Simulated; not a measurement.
# Ca3B5: what a guessed cell relaxes into, part 2 of 3

The task: take a trial cell of Ca3B5 to zero force and stress.

DFT PBE, scalar-relativistic, plane waves, PAW. The steps go on from the part before.

### 3 Coarse relaxation

Contents of input.yaml:

```yaml
crystal:
  lattice:
    - [4.56673209, 0.0, 0.0]
    - [-2.28336605, 3.954906, 0.0]
    - [0.0, 0.0, 6.64072049]
  atoms:
    - { symbol: Ca, position: [0.0, 0.0, 0.67067122] }
    - { symbol: Ca, position: [0.0, 0.0, 0.32932878] }
    - { symbol: Ca, position: [0.0, 0.0, 0.0] }
    - { symbol: B, position: [0.33333333, 0.66666667, 0.0] }
    - { symbol: B, position: [0.66666667, 0.33333333, 0.0] }
    - { symbol: B, position: [0.49795689, 0.0, 0.5] }
    - { symbol: B, position: [0.0, 0.49795689, 0.5] }
    - { symbol: B, position: [0.50204311, 0.50204311, 0.5] }
basis:
  ecutwfc: 420
kpoints:
  mp_grid: { grid: [6, 6, 4] }
hamiltonian:
  xc: pbe
scf:
  occupations: { method: gaussian, width: 0.1 }
  lower_state_search: "off"
output:
  forces: true
  stress: true
  eigenvalues: true
relax:
  adjacent_minimum: "off"
  f_tol: 0.04
  max_steps: 70
  cell: { stress_tol: 0.4 }
```

Run with:

```sh
> dft run input.yaml --threads 1 --pin off --max-ram 2560MiB --backend cpu --events-out ev --progress --plain --runs-dir out
```

The program printed:

```text
Warning: RAYON_NUM_THREADS=1 ignored (pool sized by the plan → 1); use --threads N
Engine: dft, x86_64-unknown-linux-gnu
Pseudopotentials: kind: paw
Pseudopotential: Ca, paw, valence charge 10, recommended cutoff 420 eV (normal), Ca.paw
Pseudopotential: B, paw, valence charge 3, recommended cutoff 420 eV (normal), B.paw
Functional definition: PBE
  parameter kappa = 0.804
  parameter beta = 0.06672455060314922
  exchange = pbe_x(kappa = kappa, mu = beta*pi^2/3)
  correlation = pbe_c(beta = beta)
Crystal: 8 atoms, lattice volume = 119.938 Å³
Basis set: ecut = 420 eV, 2333 PW (Γ), exchange–correlation on 64×64×90 points (8 copies of the dense FFT grid, shifted against one another)
Bands: 31, of which v1, the nominal top of the filled ones, is band 23 counted from 1 (22 counted from 0)
Symmetry: 12 space group operations
Space group: P-62m (ITA 189), of the structure as read, at distance tolerance 4.9e-5 Å
k-points: 21 of 144 (time reversal used)
Non-local potential: Ca, projectors of the file, l = 0: 3, l = 1: 2, l = 2: 2
Non-local potential: B, projectors of the file, l = 0: 2, l = 1: 2, l = 2: 1
PAW form: soft (Blöchl's): semilocal exchange-correlation on the pseudo side does not see the compensation charge
PAW one-centre angular grid: Ca, 110 points (default); XC on 64 Gauss nodes
PAW one-centre angular grid: B, 110 points (default); XC on 64 Gauss nodes
Initial density: superposition of atomic densities (neutral atoms: chi_scale 0, normalization atom), corrected by the library's trained network
Initial wavefunctions: pseudopotential atomic-orbital guess
Functional: x = pbe(κ = 0.804, μ = 0.2195149727645171), c = pbe(β = 0.06672455060314922)
SCF iter   1: F=—  HF=-6214.219193 eV  |F-HF|=—  |Δ(HF+E_count)|=         —  Δρ=7.69e-3  dr2=1.61e-1  ethr=1.77e-3  ⟨swp⟩=8.2  Hψ=3437  notcnv=0
preconditioner: auto → Kerker (q_TF=auto, 2.317 Å⁻¹)  [metal: Δε(μ)=0.010 eV  Ē_g=5.403 eV  σ=0.100 eV  W_gap=0.06  n_scr=22 (ndim 8)  ℏωp=15.5 eV  f_vac=0.000  D(μ)=5.36/eV (n_scr^D=42)]
SCF iter   2: F=—  HF=-6214.195756 eV  |F-HF|=—  |Δ(HF+E_count)|=   2.34e-2  Δρ=3.59e-3  dr2=1.90e-2  ethr=3.58e-4  ⟨swp⟩=2.0  Hψ=908  notcnv=0  defer=25
SCF iter   3: F=—  HF=-6214.193435 eV  |F-HF|=—  |Δ(HF+E_count)|=   2.32e-3  Δρ=1.25e-3  dr2=1.58e-3  ethr=4.23e-5  ⟨swp⟩=2.7  Hψ=1061  notcnv=0  defer=25
SCF iter   4: F=—  HF=-6214.193723 eV  |F-HF|=—  |Δ(HF+E_count)|=   2.88e-4  Δρ=2.52e-4  dr2=1.95e-4  ethr=3.51e-6  ⟨swp⟩=3.0  Hψ=1113  notcnv=0  defer=25
SCF iter   5: F=—  HF=-6214.193730 eV  |F-HF|=—  |Δ(HF+E_count)|=   7.04e-6  Δρ=8.28e-5  dr2=1.66e-5  ethr=4.34e-7  ⟨swp⟩=1.6  Hψ=631  notcnv=0  defer=25
SCF iter   6: F=—  HF=-6214.195305 eV  |F-HF|=—  |Δ(HF+E_count)|=   1.58e-3  Δρ=2.94e-5  dr2=9.64e-7  ethr=3.70e-8  ⟨swp⟩=2.0  Hψ=1111  notcnv=0  defer=36
SCF iter   7: F=-6214.195305 eV  HF=-6214.195305 eV  |F-HF|=3.39e-8  |Δ(HF+E_count)|=   1.79e-7  Δρ=7.76e-6  dr2=8.93e-8  ethr=2.22e-10  ⟨swp⟩=9.3  Hψ=3293  notcnv=0
SCF 1 converged in 7 iterations: F = -6214.195305 eV  dr2 = 8.93e-8
relax step   1: F+E_penalty+E_count = -6214.19530497 eV  Δ(F+E_penalty+E_count) = +0.000e0 eV  max|allowed force component| = 3.601e-1 eV/Å  Δτ_max = 0.0000 Å  P = +4.682 GPa  Ω = 119.938 Å³  (7 SCF iters, dr2 threshold 1.00e-7 eV, accepted)
Crystal: 8 atoms, lattice volume = 120.374 Å³
Basis set: ecut = 420 eV, 2357 PW (Γ), exchange–correlation on 64×64×90 points (8 copies of the dense FFT grid, shifted against one another)
Initial density: handed on by an earlier stage of this run
Initial wavefunctions: those handed on with the density
iter 1 solved again at ethr=4.77e-4 eV; its pass at ethr=3.10e-3 eV (dr2=2.15e-1 eV) is discarded
SCF iter   1: F=—  HF=-6216.151463 eV  |F-HF|=—  |Δ(HF+E_count)|=         —  Δρ=8.54e-3  dr2=2.16e-1  ethr=4.77e-4  ⟨swp⟩=1.0  Hψ=3982  notcnv=0
preconditioner: auto → Kerker (q_TF=auto, 2.316 Å⁻¹)  [metal: Δε(μ)=0.054 eV  Ē_g=5.550 eV  σ=0.100 eV  W_gap=0.30  n_scr=22 (ndim 8)  ℏωp=15.5 eV  f_vac=0.000  D(μ)=6.63/eV (n_scr^D=66)]
SCF iter   2: F=—  HF=-6216.106588 eV  |F-HF|=—  |Δ(HF+E_count)|=   4.49e-2  Δρ=4.53e-3  dr2=5.65e-2  ethr=4.77e-4  ⟨swp⟩=2.1  Hψ=880  notcnv=0
SCF iter   3: F=—  HF=-6216.090386 eV  |F-HF|=—  |Δ(HF+E_count)|=   1.62e-2  Δρ=1.10e-3  dr2=3.42e-3  ethr=1.26e-4  ⟨swp⟩=2.0  Hψ=842  notcnv=0
SCF iter   4: F=—  HF=-6216.089822 eV  |F-HF|=—  |Δ(HF+E_count)|=   5.64e-4  Δρ=3.67e-4  dr2=2.61e-4  ethr=7.60e-6  ⟨swp⟩=2.3  Hψ=1025  notcnv=0
SCF iter   5: F=—  HF=-6216.091441 eV  |F-HF|=—  |Δ(HF+E_count)|=   1.62e-3  Δρ=1.20e-4  dr2=1.78e-5  ethr=5.80e-7  ⟨swp⟩=2.0  Hψ=1050  notcnv=0
SCF iter   6: F=—  HF=-6216.091445 eV  |F-HF|=—  |Δ(HF+E_count)|=   4.04e-6  Δρ=2.59e-5  dr2=1.19e-6  ethr=3.95e-8  ⟨swp⟩=2.3  Hψ=1070  notcnv=0
SCF iter   7: F=-6216.091445 eV  HF=-6216.091445 eV  |F-HF|=1.36e-8  |Δ(HF+E_count)|=   4.85e-7  Δρ=6.05e-6  dr2=5.23e-8  ethr=1.78e-9  ⟨swp⟩=5.8  Hψ=2481  notcnv=0
SCF 2 converged in 7 iterations: F = -6216.091445 eV  dr2 = 5.23e-8
relax step   2: F+E_penalty+E_count = -6216.09144546 eV  Δ(F+E_penalty+E_count) = -1.896e0 eV  max|allowed force component| = 6.692e-1 eV/Å  Δτ_max = 0.0051 Å  P = +3.443 GPa  Ω = 120.374 Å³  energy of the carried Pulay correction = -2.150e-4 eV  (7 SCF iters, dr2 threshold 8.00e-7 eV, accepted)
Crystal: 8 atoms, lattice volume = 120.200 Å³
Basis set: ecut = 420 eV, 2371 PW (Γ), exchange–correlation on 64×64×90 points (8 copies of the dense FFT grid, shifted against one another)
iter 1 solved again at ethr=2.07e-3 eV; its pass at ethr=3.10e-3 eV (dr2=9.31e-1 eV) is discarded
SCF iter   1: F=—  HF=-6218.070961 eV  |F-HF|=—  |Δ(HF+E_count)|=         —  Δρ=1.23e-2  dr2=9.31e-1  ethr=2.07e-3  ⟨swp⟩=1.0  Hψ=3978  notcnv=0
preconditioner: auto → Kerker (q_TF=auto, 2.316 Å⁻¹)  [metal: Δε(μ)=0.010 eV  Ē_g=5.662 eV  σ=0.100 eV  W_gap=0.06  n_scr=22 (ndim 8)  ℏωp=15.5 eV  f_vac=0.000  D(μ)=4.53/eV (n_scr^D=36)]
SCF iter   2: F=—  HF=-6217.962824 eV  |F-HF|=—  |Δ(HF+E_count)|=   1.08e-1  Δρ=6.77e-3  dr2=2.38e-1  ethr=2.07e-3  ⟨swp⟩=2.0  Hψ=781  notcnv=0
SCF iter   3: F=—  HF=-6217.919678 eV  |F-HF|=—  |Δ(HF+E_count)|=   4.31e-2  Δρ=2.15e-3  dr2=9.87e-3  ethr=5.29e-4  ⟨swp⟩=2.0  Hψ=892  notcnv=0  defer=31
SCF iter   4: F=—  HF=-6217.918606 eV  |F-HF|=—  |Δ(HF+E_count)|=   1.07e-3  Δρ=1.38e-3  dr2=1.61e-2  ethr=2.19e-5  ⟨swp⟩=2.0  Hψ=801  notcnv=0  defer=31
SCF iter   5: F=—  HF=-6217.917267 eV  |F-HF|=—  |Δ(HF+E_count)|=   1.34e-3  Δρ=2.33e-4  dr2=8.68e-5  ethr=2.19e-5  ⟨swp⟩=1.3  Hψ=613  notcnv=0  defer=31
SCF iter   6: F=—  HF=-6217.917384 eV  |F-HF|=—  |Δ(HF+E_count)|=   1.17e-4  Δρ=7.96e-5  dr2=1.34e-5  ethr=1.93e-7  ⟨swp⟩=2.0  Hψ=1123  notcnv=0  defer=32
SCF iter   7: F=—  HF=-6217.917385 eV  |F-HF|=—  |Δ(HF+E_count)|=   9.62e-7  Δρ=2.06e-5  dr2=8.00e-7  ethr=2.97e-8  ⟨swp⟩=2.4  Hψ=953  notcnv=0  defer=32
SCF iter   8: F=-6217.917385 eV  HF=-6217.917385 eV  |F-HF|=1.46e-7  |Δ(HF+E_count)|=   1.57e-7  Δρ=6.42e-6  dr2=1.99e-7  ethr=1.78e-9  ⟨swp⟩=9.2  Hψ=2741  notcnv=0
SCF 3 converged in 8 iterations: F = -6217.917385 eV  dr2 = 1.99e-7
relax step   3: F+E_penalty+E_count = -6217.91738500 eV  Δ(F+E_penalty+E_count) = -1.826e0 eV  max|allowed force component| = 1.206e0 eV/Å  Δτ_max = 0.0386 Å  P = +2.100 GPa  Ω = 120.200 Å³  energy of the carried Pulay correction = -1.294e-4 eV  (8 SCF iters, dr2 threshold 8.00e-7 eV, accepted)
[... from here on, the SCF cycles and remarks between the steps are left out ...]
relax step   4: F+E_penalty+E_count = -6219.80628499 eV  Δ(F+E_penalty+E_count) = -1.889e0 eV  max|allowed force component| = 4.988e-1 eV/Å  Δτ_max = 0.0612 Å  P = +1.274 GPa  Ω = 118.645 Å³  energy of the carried Pulay correction = +6.431e-4 eV  (7 SCF iters, dr2 threshold 8.00e-7 eV, accepted)
relax step   5: F+E_penalty+E_count = -6221.33910185 eV  Δ(F+E_penalty+E_count) = -1.533e0 eV  max|allowed force component| = 6.546e-1 eV/Å  Δτ_max = 0.0337 Å  P = +1.599 GPa  Ω = 115.421 Å³  energy of the carried Pulay correction = +2.277e-3 eV  (7 SCF iters, dr2 threshold 8.00e-7 eV, accepted)
relax step   6: F+E_penalty+E_count = -6222.56617545 eV  Δ(F+E_penalty+E_count) = -1.227e0 eV  max|allowed force component| = 2.085e-1 eV/Å  Δτ_max = 0.0527 Å  P = +1.852 GPa  Ω = 112.806 Å³  energy of the carried Pulay correction = +3.636e-3 eV  (7 SCF iters, dr2 threshold 8.00e-7 eV, accepted)
relax step   7: F+E_penalty+E_count = -6223.24520326 eV  Δ(F+E_penalty+E_count) = -6.790e-1 eV  max|allowed force component| = 5.677e-2 eV/Å  Δτ_max = 0.0341 Å  P = +3.615 GPa  Ω = 110.105 Å³  energy of the carried Pulay correction = +5.072e-3 eV  (8 SCF iters, dr2 threshold 8.00e-7 eV, accepted)
relax step   8: F+E_penalty+E_count = -6223.53383172 eV  Δ(F+E_penalty+E_count) = -2.886e-1 eV  max|allowed force component| = 2.009e-1 eV/Å  Δτ_max = 0.0071 Å  P = +0.817 GPa  Ω = 113.703 Å³  energy of the carried Pulay correction = +3.166e-3 eV  (6 SCF iters, dr2 threshold 8.00e-7 eV, accepted)
relax step   9: F+E_penalty+E_count = -6223.67443158 eV  Δ(F+E_penalty+E_count) = -1.406e-1 eV  max|allowed force component| = 1.458e-1 eV/Å  Δτ_max = 0.0408 Å  P = -0.186 GPa  Ω = 116.915 Å³  energy of the carried Pulay correction = +1.515e-3 eV  (7 SCF iters, dr2 threshold 8.00e-7 eV, accepted)
relax step  10: F+E_penalty+E_count = -6223.68879717 eV  Δ(F+E_penalty+E_count) = -1.437e-2 eV  max|allowed force component| = 4.085e-2 eV/Å  Δτ_max = 0.0149 Å  P = +0.229 GPa  Ω = 116.082 Å³  energy of the carried Pulay correction = +1.938e-3 eV  (6 SCF iters, dr2 threshold 8.00e-7 eV, accepted)
relax step  11: F+E_penalty+E_count = -6223.69045821 eV  Δ(F+E_penalty+E_count) = -1.661e-3 eV  max|allowed force component| = 5.824e-3 eV/Å  Δτ_max = 0.0042 Å  P = -0.038 GPa  Ω = 116.496 Å³  energy of the carried Pulay correction = +1.727e-3 eV  (5 SCF iters, dr2 threshold 8.00e-7 eV, accepted)
relax step  12: F+E_penalty+E_count = -6224.09911771 eV  Δ(F+E_penalty+E_count) = -4.087e-1 eV  max|allowed force component| = 7.678e-2 eV/Å  Δτ_max = 0.0000 Å  P = +2.588 GPa  Ω = 116.496 Å³  stress off target by 7.80e0 GPa  SCF on the basis re-selected at this cell (its energy is not comparable with the rows above)  (7 SCF iters)
relax step  13: F+E_penalty+E_count = -6224.25684058 eV  Δ(F+E_penalty+E_count) = -1.577e-1 eV  max|allowed force component| = 1.264e-2 eV/Å  Δτ_max = 0.0234 Å  P = +1.529 GPa  Ω = 120.447 Å³  energy of the carried Pulay correction = -2.458e-3 eV  (7 SCF iters, dr2 threshold 8.00e-7 eV, accepted)
relax step  14: F+E_penalty+E_count = -6224.33476335 eV  Δ(F+E_penalty+E_count) = -7.792e-2 eV  max|allowed force component| = 1.141e-2 eV/Å  Δτ_max = 0.0216 Å  P = +0.606 GPa  Ω = 124.504 Å³  energy of the carried Pulay correction = -4.907e-3 eV  (6 SCF iters, dr2 threshold 8.00e-7 eV, accepted)
relax step  15: F+E_penalty+E_count = -6224.34868740 eV  Δ(F+E_penalty+E_count) = -1.392e-2 eV  max|allowed force component| = 4.150e-3 eV/Å  Δτ_max = 0.0116 Å  P = -0.012 GPa  Ω = 126.969 Å³  energy of the carried Pulay correction = -6.355e-3 eV  (5 SCF iters, dr2 threshold 8.00e-7 eV, accepted)
relax step  16: F+E_penalty+E_count = -6224.36103420 eV  Δ(F+E_penalty+E_count) = -1.235e-2 eV  max|allowed force component| = 4.279e-3 eV/Å  Δτ_max = 0.0000 Å  P = +0.083 GPa  Ω = 126.969 Å³  stress off target by 5.31e-1 GPa  SCF on the basis re-selected at this cell (its energy is not comparable with the rows above)  (4 SCF iters)
relax step  17: F+E_penalty+E_count = -6224.36238101 eV  Δ(F+E_penalty+E_count) = -1.347e-3 eV  max|allowed force component| = 1.733e-2 eV/Å  Δτ_max = 0.0044 Å  P = +0.013 GPa  Ω = 127.705 Å³  energy of the carried Pulay correction = -4.270e-4 eV  (5 SCF iters, dr2 threshold 7.04e-7 eV, accepted)
iter 1 solved again at ethr=4.55e-7 eV; its pass at ethr=3.10e-3 eV (dr2=2.05e-4 eV) is discarded
SCF iter   1: F=—  HF=-6224.362866 eV  |F-HF|=—  |Δ(HF+E_count)|=         —  Δρ=1.88e-5  dr2=3.23e-7  ethr=4.55e-7  ⟨swp⟩=3.3  Hψ=4911  notcnv=0
eigensolver tolerance schedule: the retry pair's looser diagonalisation over-reported the residual by 633.22 of it (diagonalisation noise at 0.10 of the residual, at the tolerance the schedule requests for it); recorded, not acted on — ethr = c·dr2/N_el stays at c = 1.0e-1
preconditioner: auto → Kerker (q_TF=auto, 2.293 Å⁻¹)  [metal: Δε(μ)=0.061 eV  Ē_g=6.630 eV  σ=0.100 eV  W_gap=0.33  n_scr=36 (ndim 8)  ℏωp=15.1 eV  f_vac=0.000  D(μ)=2.45/eV (n_scr^D=6)]
SCF iter   2: F=—  HF=-6224.362858 eV  |F-HF|=—  |Δ(HF+E_count)|=   7.15e-6  Δρ=1.01e-5  dr2=9.29e-8  ethr=7.18e-10  ⟨swp⟩=2.0  Hψ=1087  notcnv=0
SCF iter   3: F=—  HF=-6224.362859 eV  |F-HF|=—  |Δ(HF+E_count)|=   2.04e-7  Δρ=1.69e-6  dr2=7.71e-9  ethr=2.06e-10  ⟨swp⟩=2.0  Hψ=867  notcnv=0
SCF iter   4: F=-6224.362859 eV  HF=-6224.362859 eV  |F-HF|=3.04e-10  |Δ(HF+E_count)|=   2.06e-9  Δρ=5.54e-7  dr2=9.69e-10  ethr=1.14e-11  ⟨swp⟩=7.0  Hψ=2543  notcnv=0
SCF 18 converged in 4 iterations: F = -6224.362859 eV  dr2 = 9.69e-10
relax step  18: F+E_penalty+E_count = -6224.36285866 eV  Δ(F+E_penalty+E_count) = -4.776e-4 eV  max|allowed force component| = 1.770e-2 eV/Å  Δτ_max = 0.0000 Å  P = +0.014 GPa  Ω = 127.705 Å³  stress off target by 1.08e-1 GPa  SCF on the basis re-selected at this cell (its energy is not comparable with the rows above)  (4 SCF iters)
basis re-selected at this cell: Δ(F+E_penalty+E_count) = -4.776e-4 eV, ΔP = +0.001 GPa vs the last step (what re-selecting the basis moved, of the pressure what is left beyond the Pulay correction that the steps carried, after the strain that the cell walked since its last selection, with what the two solves' SCF thresholds leave and, on support functions, any second-order correction that the steps lacked; it is no measure of the basis error at this ecutwfc). This SCF's stress stands 1.08e-1 GPa from its target on what of the cell is left free (relax.cell.stress_tol is 4.00e-1 GPa) and its largest allowed force component is 1.77e-2 eV/Å (relax.f_tol is 4.00e-2 eV/Å): within both
SCF converged after 4 iterations
Free energy (F): -6224.362859 eV
Harris-Foulkes:  -6224.362859 eV  (|F-HF|=3.04e-10)
Internal energy: -6224.350589 eV  (E = F + TS)
E sigma→0 (E₀):  -6224.356724 eV
Entropy (-TS):   -0.012269 eV (-1.534 meV/atom)
Fermi energy:    7.979413 eV
--- Per-component energies (eV) ---
  E_band       = -378.695058
  E_kinetic    = 1069.430985
  E_local      = -2499.755002  (includes V_loc(G=0)·N_el)
  E_nonlocal   = 251.772355
  E_hartree    = 853.810988
  E_xc         = -569.278882
  E_vxc        = -700.595333  (∫ρ·V_xc dr)
  E_paw        = -2968.077113  (= ΣΔE_a)
  E_vpaw       = -207.170139  (= ΣTr[D̂ρ^β])
  E_aug_tail   = -0.000030  (compensation charges beyond the density's cutoff)
  E_ewald      = -2362.253890
  E_smearing   = -0.012269  (= −TS)
  E_closure    = 0.000000  (closes the sum)
  Σ components = -6224.362859   (vs F -6224.362859, Δ=0.00e0)
--- Forces (eV/Å), atoms counted from 1 ---
  atom   1  Ca     0.00000000     0.00000000     0.01770296
  atom   2  Ca     0.00000000     0.00000000    -0.01770296
  atom   3  Ca     0.00000000     0.00000000    -0.00000000
  atom   4  B     -0.00000000    -0.00000000    -0.00000000
  atom   5  B      0.00000000     0.00000000     0.00000000
  atom   6  B      0.00000039     0.00000000    -0.00000000
  atom   7  B     -0.00000020     0.00000034     0.00000000
  atom   8  B     -0.00000020    -0.00000034     0.00000000
  max |Σ_I F_I| component: 1.12e-16 eV/Å
--- Stress (GPa, compression-positive) ---
       -0.032359      -0.000000      -0.000000
       -0.000000      -0.032359      -0.000000
       -0.000000      -0.000000       0.107530
  P = ⅓ Tr σ = 0.0143 GPa (0.143 kbar)
--- Band table (eV; the first three rows and the last of 21) ---
  k-point 0: bands = ["-33.3389", "-33.3356", "-31.5936", "-14.5042", "-14.4506", "-14.3013", "-14.3013", "-14.2935", "-14.2935", "-12.9485", "-12.9485", "-12.8120", "-4.1358", "-1.4548", "1.9622", "2.6445", "4.3045", "4.3045", "4.9401", "5.4101", "5.4101", "6.6294", "7.9626", "7.9626", "8.7443", "8.9180", "9.7224", "9.7224", "9.7465", "11.3920", "11.3920"]
  k-point 1: bands = ["-33.3388", "-33.3357", "-31.5936", "-14.5156", "-14.4384", "-14.3012", "-14.3012", "-14.2936", "-14.2936", "-12.9485", "-12.9485", "-12.8129", "-4.1347", "-1.4583", "1.9622", "2.6918", "4.3046", "4.3046", "4.7290", "5.4098", "5.4098", "7.0336", "7.9609", "7.9609", "8.5731", "8.7441", "9.7291", "9.7291", "9.8919", "11.4991", "11.4991"]
  k-point 2: bands = ["-33.3386", "-33.3358", "-31.5936", "-14.5243", "-14.4290", "-14.3010", "-14.3010", "-14.2938", "-14.2938", "-12.9485", "-12.9485", "-12.8137", "-4.1337", "-1.4618", "1.9624", "2.7438", "4.3047", "4.3047", "4.5510", "5.4096", "5.4096", "7.7414", "7.9143", "7.9592", "7.9592", "8.7439", "9.7360", "9.7360", "10.0296", "11.3845", "11.7165"]
  k-point 20: bands = ["-33.3215", "-33.3188", "-31.5623", "-14.4740", "-14.4211", "-14.4211", "-14.4102", "-14.4102", "-14.3951", "-13.2692", "-13.2692", "-12.7576", "-1.6103", "-1.6103", "1.4263", "2.0988", "2.0988", "4.4761", "5.7230", "5.7230", "6.3463", "6.3463", "8.3403", "8.3403", "9.4045", "9.8203", "9.8203", "10.5274", "10.5274", "10.5330", "10.5330"]
--- Relaxed structure (15 steps of the walk, 15 accepted, 3 SCFs on fresh bases) ---
  F+E_penalty+E_count = -6224.36285866 eV   max|allowed force component| = 1.770e-2 eV/Å   (the final SCF, on the basis selected at the relaxed cell)
  cell:  # Å, volume = 127.7054 Å³
    - [3.787970515022603, 2.3944756667054494e-9, 0.0]
    - [-1.893985259584978, 3.2804786935987598, 0.0]
    - [0.0, 0.0, 10.276981112612075]
  atoms:
    - { symbol: Ca, position: [8.62430588750434e-20, 3.0733784239703917e-20, 0.6911198816865269] }
    - { symbol: Ca, position: [8.624305887504318e-20, 3.0733784239703393e-20, 0.30888011831347284] }
    - { symbol: Ca, position: [8.624305887504727e-20, 3.07337842397055e-20, -3.2653148829804296e-20] }
    - { symbol: B, position: [0.33333333333333326, 0.6666666666666665, -3.2653148829804296e-20] }
    - { symbol: B, position: [0.6666666666666666, 0.3333333333333332, -3.2653148829804296e-20] }
    - { symbol: B, position: [0.4999999926175997, -6.54677782671805e-20, 0.5] }
    - { symbol: B, position: [-2.7755575615628914e-17, 0.4999999926175996, 0.5] }
    - { symbol: B, position: [0.5000000073824005, 0.5000000073824004, 0.5] }
```

Wall time 2.3 min (1 thread of AMD EPYC 7B13 (Zen 3), shared host); peak memory 0.42 GiB.

The steps of the relaxation:

| step | energy from step 1 (eV/cell) | largest force component (eV/Å) | pressure (GPa) | volume (Å³) |
| --- | --- | --- | --- | --- |
| 1 | 0.0000 | 0.3601 | 4.68 | 119.94 |
| 2 | -1.8961 | 0.6692 | 3.44 | 120.37 |
| 3 | -3.7221 | 1.2062 | 2.10 | 120.20 |
| 4 | -5.6110 | 0.4988 | 1.27 | 118.64 |
| 5 | -7.1438 | 0.6546 | 1.60 | 115.42 |
| 6 | -8.3709 | 0.2085 | 1.85 | 112.81 |
| 7 | -9.0499 | 0.0568 | 3.61 | 110.10 |
| 8 | -9.3385 | 0.2009 | 0.82 | 113.70 |
| 9 | -9.4791 | 0.1458 | -0.19 | 116.91 |
| 10 | -9.4935 | 0.0408 | 0.23 | 116.08 |
| 11 | -9.4952 | 0.0058 | -0.04 | 116.50 |
| 12 | -9.9038 | 0.0768 | 2.59 | 116.50 |
| 13 | -10.0615 | 0.0126 | 1.53 | 120.45 |
| 14 | -10.1395 | 0.0114 | 0.61 | 124.50 |
| 15 | -10.1534 | 0.0042 | -0.01 | 126.97 |
| 16 | -10.1657 | 0.0043 | 0.08 | 126.97 |
| 17 | -10.1671 | 0.0173 | 0.01 | 127.71 |
| 18 | -10.1676 | 0.0177 | 0.01 | 127.71 |

Step 1 is the start. Steps 12, 16, 18 each repeat the geometry before them on a plane-wave basis chosen anew, so the energy can jump there without any move.

|  | before | after | change |
| --- | --- | --- | --- |
| a (Å) | 4.567 | 3.788 | -17.1 % |
| b (Å) | 4.567 | 3.788 | -17.1 % |
| c (Å) | 6.641 | 10.277 | +54.8 % |
| volume (Å³/atom) | 14.99 | 15.96 | +6.5 % |
| shortest distance (Å) | 2.187 | 1.894 | -13.4 % |
| space group (0.01 Å) | P-62m | P6/mmm | changed |

[end of part 2 of 3]
